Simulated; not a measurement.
# Si, 216 atoms: a single-point run on a GPU

Wanted: the ground state of Si in a cell of 216 atoms at the typed geometry; the run's time is noted too.

Program: an electronic-structure code early development. Level of theory: run time, single point, HSE06, NC. These are calculated values, not measurements.

## (1) Starting point

It holds 216 Si; a = 16.293 Å, b = 16.293 Å, c = 16.293 Å, α = 90.00°, β = 90.00°, γ = 90.00°; 20.02 Å³ an atom.

The atoms stand a little off the sites of a more symmetric structure (Fd-3m at a tolerance of 0.3 Å), so results at this geometry aren't those of that ideal crystal.

## (2) The run

input.yaml reads:

```yaml
crystal:
  lattice:
    - [16.293000, 0.000000, 0.000000]
    - [0.000000, 16.293000, 0.000000]
    - [0.000000, 0.000000, 16.293000]
  atoms:
    - {symbol: Si, position: [0.998166, 0.001430, 0.999554]}
    - {symbol: Si, position: [0.998780, 0.168304, 0.168515]}
    - {symbol: Si, position: [0.166306, 0.000266, 0.168644]}
    - {symbol: Si, position: [0.165579, 0.168833, 0.998492]}
    - {symbol: Si, position: [0.086522, 0.079622, 0.086168]}
    - {symbol: Si, position: [0.085918, 0.249870, 0.251043]}
    - {symbol: Si, position: [0.250118, 0.084045, 0.248289]}
    - {symbol: Si, position: [0.250098, 0.247844, 0.083878]}
    # [... 204 atom lines left out ...]
    - {symbol: Si, position: [0.753164, 0.750608, 0.748865]}
    - {symbol: Si, position: [0.747903, 0.917137, 0.917219]}
    - {symbol: Si, position: [0.916485, 0.749937, 0.918727]}
    - {symbol: Si, position: [0.916949, 0.917284, 0.749207]}
kpoints:
  mp_grid: {grid: [1, 1, 1], shift: [0, 0, 0]}
hamiltonian:
  xc: hse06
  dispersion: none
  pseudopotentials: {kind: nc}
magnetization:
  spin_polarized: false
scf:
  occupations:
    method: fixed
execution:
  configuration: device+cpu-analysis
output:
  forces: true
```

Command:

```console
$ dft run input --backend cuda --devices 2 --threads 11 --events-out ev
```

The file ev holds the program's event stream: a line an event, wall_s in seconds from launch. This is an excerpt: events on set-up of hardware, phases and memory, routine notices, empty fields, the tables of k points, levels and occupations and some bookkeeping fields are left out, and numbers are rounded. The stream was stored slimmed: long arrays are kept only as their count, sum of squares and largest size, and of events that repeat many times not all were kept.

ev, shortened:

```text
{"event":"step_started","wall_s":0.001,"data":{"kind":"scf"}}
{"event":"scf_started","wall_s":0.572,"data":{"index":0,"role":"warmup_semilocal_functional"}}
{"event":"scf_iter","wall_s":2.757,"data":{"iter":1,"output_side_evaluated":false,"harris_foulkes_ev":-24877.486521,"e_count_term_ev":0.0,"delta":0.04637,"dr2_ev":85.716193,"dr2_onsite_gated":false,"dr2_pauli_tau_gated":false,"ethr_ev":0.01005,"mixer_reset":false}}
[...]
{"event":"scf_started","wall_s":9.770,"data":{"index":1,"role":"production"}}
[...]
{"event":"hybrid_cycle","wall_s":23.471,"data":{"n":1,"exchange_loop_cycle":1,"force_bar_ev_ang":0.002,"n_ace_builds":2,"fock_grid_precision":"f64","dexx_ev":0.330571,"tail_in_hand":false,"trace_gap_ev":-9.095e-13,"free_energy_ev":-24486.253772,"orbital_symmetrization_band_energy_change_ev":0.0}}
{"event":"scf_started","wall_s":23.471,"data":{"index":2,"role":"production"}}
[...]
{"event":"scf_started","wall_s":32.688,"data":{"index":3,"role":"production"}}
[...]
{"event":"scf_started","wall_s":41.279,"data":{"index":4,"role":"production"}}
[...]
{"event":"scf_started","wall_s":48.780,"data":{"index":5,"role":"production"}}
[...]
{"event":"finished","wall_s":67.587,"data":{"n_iterations":45,"converged":true,"free_energy_ev":-24486.316575,"memory":{"peak_rss_gib":4.2677},"forces_ev_ang":{"n":216,"first":[[0.998639,-0.9106,0.669102],[0.62503,-0.725977,0.007497],[0.428202,-0.774015,0.106035]]}}}
{"event":"device_alloc_peak","wall_s":67.625,"data":{"alloc_peak_gib":[19.643601,4.762738]}}
{"event":"step_finished","wall_s":67.625,"data":{"kind":"scf"}}
```

It took 69 s on 2 × NVIDIA GB300 with 11 threads of Arm Neoverse V2 (Grace), shared host; peak host memory 4.3 GiB. Peak allocation on the GPUs: 20, 4.8 GiB.

## (3) What the events give

The clock, by part of the run:

```tsv
stage	seconds	share (%)
start-up	0.57	1
first SCF	9.2	14
all after it	58	86
```

## (4) Summary of results

```
                   quantity                                                                            value
                free energy                                               -24486.3166 eV (-113.3626 eV/atom)
       electrons solved for                                                                              864
          SCF passes in all                                                                               45
              largest force                                                                       2.078 eV/Å
cycles of the exchange loop                                                                                5
                  wall time  69 s (2 × NVIDIA GB300 with 11 threads of Arm Neoverse V2 (Grace), shared host)
```

Of the time up to the last event, 86 % went to the work after the first SCF. The geometry is not relaxed: force components reach 1.70 eV/Å.
